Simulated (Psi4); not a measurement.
# HSE06/aug-cc-pVTZ run of GeSe (Germanium monoselenide)

What is the vertical ionisation energy of GeSe (Germanium monoselenide) at HSE06/aug-cc-pVTZ? 

Program for the calculation: Psi4 1.11.

1 further run of the same task is left out (it didn't finish).

### Step 1. The molecule

The species is GeSe (2 atoms), meant as a singlet with charge 0. As SMILES, `[Ge-]#[Se+]`. Geometry: the measured bond length.

Bond lengths: Ge1–Se2 2.135 Å.

### Step 2. A single-point energy at HSE06/aug-cc-pVTZ

The input, gese.json:

```json
{
  "schema_name": "qcschema_input",
  "schema_version": 1,
  "molecule": {
    "schema_name": "qcschema_molecule",
    "schema_version": 2,
    "symbols": ["Ge", "Se"],
    "geometry": [0.0, 0.0, 0.0, 0.0, 0.0, 4.03386419],
    "molecular_charge": 0,
    "molecular_multiplicity": 1,
    "fix_symmetry": "c1"
  },
  "driver": "energy",
  "model": {
    "method": "hse06",
    "basis": "aug-cc-pVTZ"
  },
  "keywords": {
    "reference": "rks",
    "puream": true,
    "e_convergence": 1e-09,
    "d_convergence": 1e-08,
    "scf_type": "pk",
    "dft_radial_points": 99,
    "dft_spherical_points": 590
  }
}
```

Launch:

```bash
$ psi4 --qcschema gese.json -n 1 --memory 1600MB
```

stdout:

```text
[...]
  Running in c1 symmetry.
[...]
  Nuclear repulsion =  269.716566734488879
[...]
  Multiplicity = 1
[...]
  Nalpha       = 33
  Nbeta        = 33
[...]
    Number of basis functions: 118
[...]
   @RKS iter   1: -4476.64833853216987   -4.46677e+00   2.15464e-02 ADIIS/DIIS
[...]
   @RKS iter  11: -4478.11411678897457   -5.82077e-11   7.63975e-09 DIIS
[...]
    Orbital Energies [Eh]
    ---------------------
    Doubly Occupied:
       1A   -454.271687     2A   -399.136521     3A    -58.208900
       4A    -52.210711     5A    -52.210711     6A    -52.210326
       7A    -49.945306     8A    -44.418954     9A    -44.418954
      10A    -44.416362    11A     -7.877183    12A     -6.306614
      13A     -5.795740    14A     -5.795740    15A     -5.795455
      16A     -4.459139    17A     -4.459139    18A     -4.451635
      19A     -2.119476    20A     -2.118908    21A     -2.118908
      22A     -2.118742    23A     -2.118742    24A     -1.254460
      25A     -1.254460    26A     -1.248903    27A     -1.248498
      28A     -1.248498    29A     -0.687784    30A     -0.454081
      31A     -0.269233    32A     -0.265978    33A     -0.265978
[...]
  @RKS Final Energy: -4478.11411678897457
   => Energetics <=
    Nuclear Repulsion Energy =            269.7165667344888789
    One-Electron Energy =               -6776.7164180383597341
    Two-Electron Energy =                2154.8150669205551822
    DFT Exchange-Correlation Energy =    -125.9293324056589256
    Empirical Dispersion Energy =           0.0000000000000000
    VV10 Nonlocal Energy =                  0.0000000000000000
    Total Energy =                      -4478.1141167889745702
[...]
 Multipole Moments:
 ------------------------------------------------------------------------------------
     Multipole            Electronic (a.u.)      Nuclear  (a.u.)        Total (a.u.)
 ------------------------------------------------------------------------------------
 L = 1.  Multiply by 2.5417464519 to convert [e a0] to [Debye]
 Dipole X            :         -0.0000000            0.0000000           -0.0000000
 Dipole Y            :          0.0000000            0.0000000            0.0000000
 Dipole Z            :          0.4369539           -1.1539755           -0.7170216
 Magnitude           :                                                    0.7170216
[...]
```

The result, in JSON:

```text
{
 "driver": "energy",
 "model": {
  "method": "hse06",
  "basis": "aug-cc-pVTZ"
 },
 "success": true,
 "return_result": -4478.114116788975,
 "properties": {
  "calcinfo_nbasis": 118,
  "calcinfo_nmo": 118,
  "calcinfo_nalpha": 33,
  "calcinfo_nbeta": 33,
  "calcinfo_natom": 2,
  "nuclear_repulsion_energy": 269.7165667344889,
  "return_energy": -4478.114116788975,
  "scf_one_electron_energy": -6776.71641803836,
  "scf_two_electron_energy": 2154.815066920555,
  "scf_xc_energy": -125.92933240565893,
  "scf_dipole_moment": [-2.7088467113246442e-11, 1.8886577303453845e-11, -0.7170216086272219],
  "scf_total_energy": -4478.114116788975,
  "scf_iterations": 11
 }
}
```

Run time: 2.4 min. Hardware: 1 thread of AMD EPYC 7R43 (Zen 3), shared host; peak memory 1.7 GiB.

### Step 3. The doublet cation, same level

The input, job.py:

```python
import psi4

psi4.set_memory(1600000000)
psi4.set_num_threads(1)
psi4.set_output_file('gese.out', False)

m = psi4.geometry("""
1 2
Ge     0.00000000     0.00000000     0.00000000
Se     0.00000000     0.00000000     4.03386419
units au
symmetry c1
""")

psi4.set_options({
    'basis': 'aug-cc-pVTZ',
    'reference': 'uks',
    'puream': True,
    'e_convergence': 1e-09,
    'd_convergence': 1e-08,
    'scf_type': 'pk',
    'dft_radial_points': 99,
    'dft_spherical_points': 590,
    'maxiter': 200,
})

result, w = psi4.energy('hse06', return_wfn=True)
psi4.oeprop(w, 'MAYER_INDICES', 'QUADRUPOLE', 'WIBERG_LOWDIN_INDICES', title='HSE06')
print(f'hse06 energy: {result:.10f} Eh')
```

Launch:

```bash
$ python job.py
```

gese.out:

```text
[...]
  Running in c1 symmetry.
[...]
  Nuclear repulsion =  269.716566734488879
[...]
  Multiplicity = 2
[...]
  Nalpha       = 33
  Nbeta        = 32
[...]
    Number of basis functions: 118
[...]
   @UKS iter   1: -4476.46705777187435   -4.28549e+00   2.08604e-02 ADIIS/DIIS
[...]
   @UKS iter  14: -4477.75421218437987   -9.09495e-13   3.64863e-09 DIIS
[...]
   @S^2 Observed:                7.543058931E-01
[...]
    Orbital Energies [Eh]
    ---------------------
    Alpha Occupied:
       1A   -454.556365     2A   -399.398581     3A    -58.492567
       4A    -52.498062     5A    -52.493073     6A    -52.493031
       7A    -50.206418     8A    -44.680841     9A    -44.679583
      10A    -44.677257    11A     -8.162124    12A     -6.568298
      13A     -6.090251    14A     -6.076682    15A     -6.075261
      16A     -4.722885    17A     -4.718821    18A     -4.712401
      19A     -2.410871    20A     -2.407935    21A     -2.406483
      22A     -2.397096    23A     -2.396544    24A     -1.516741
      25A     -1.516264    26A     -1.511689    27A     -1.509541
      28A     -1.508002    29A     -0.977714    30A     -0.710502
      31A     -0.560975    32A     -0.523466    33A     -0.514449
[...]
  @UKS Final Energy: -4477.75421218437987
   => Energetics <=
    Nuclear Repulsion Energy =            269.7165667344888789
    One-Electron Energy =               -6758.8346746050974616
    Two-Electron Energy =                2137.0956262272025015
    DFT Exchange-Correlation Energy =    -125.7317305409742403
    Empirical Dispersion Energy =           0.0000000000000000
    VV10 Nonlocal Energy =                  0.0000000000000000
    Total Energy =                      -4477.7542121843798668
[...]
 Multipole Moments:
 ------------------------------------------------------------------------------------
     Multipole            Electronic (a.u.)      Nuclear  (a.u.)        Total (a.u.)
 ------------------------------------------------------------------------------------
 L = 1.  Multiply by 2.5417464519 to convert [e a0] to [Debye]
 Dipole X            :          0.0000000            0.0000000            0.0000000
 Dipole Y            :         -0.0000000            0.0000000           -0.0000000
 Dipole Z            :          0.5367336           -1.1539755           -0.6172419
 Magnitude           :                                                    0.6172419
 L = 2.  Multiply by 1.3450342976 to convert [e a0^2] to [Debye ang]
 Quadrupole XX       :        -22.8225644            0.0000000          -22.8225644
 Quadrupole XY       :          0.0414056            0.0000000            0.0414056
[...]
```

On the terminal:

```text
hse06 energy: -4477.7542121844 Eh
```

Run time: 2.5 min. Hardware: 1 thread of AMD EPYC 7R43 (Zen 3), shared host; peak memory 1.6 GiB.

### Step 4. Outcome

Level: HSE06/aug-cc-pVTZ.

| quantity | value |
| --- | --- |
| singlet GeSe: total energy | -4478.11412 Eh |
| singlet GeSe: dipole moment | 1.82 D |
| singlet GeSe: HOMO energy | -7.24 eV |
| singlet GeSe: LUMO energy | -2.88 eV |
| singlet GeSe: HOMO–LUMO gap | 4.36 eV |
| doublet cation: total energy | -4477.75421 Eh |
| doublet cation: HOMO energy (highest over α and β) | -13.81 eV |
| doublet cation: LUMO energy (lowest over α and β) | -12.39 eV |
| doublet cation: ⟨S²⟩ | 0.754 |
| vertical ionisation energy (to the doublet cation) | 9.794 eV |

The vertical ionisation energy comes to 9.79 eV (945 kJ/mol). −ε(HOMO) before ionisation, 7.24 eV, is 2.56 eV below this ionisation energy.
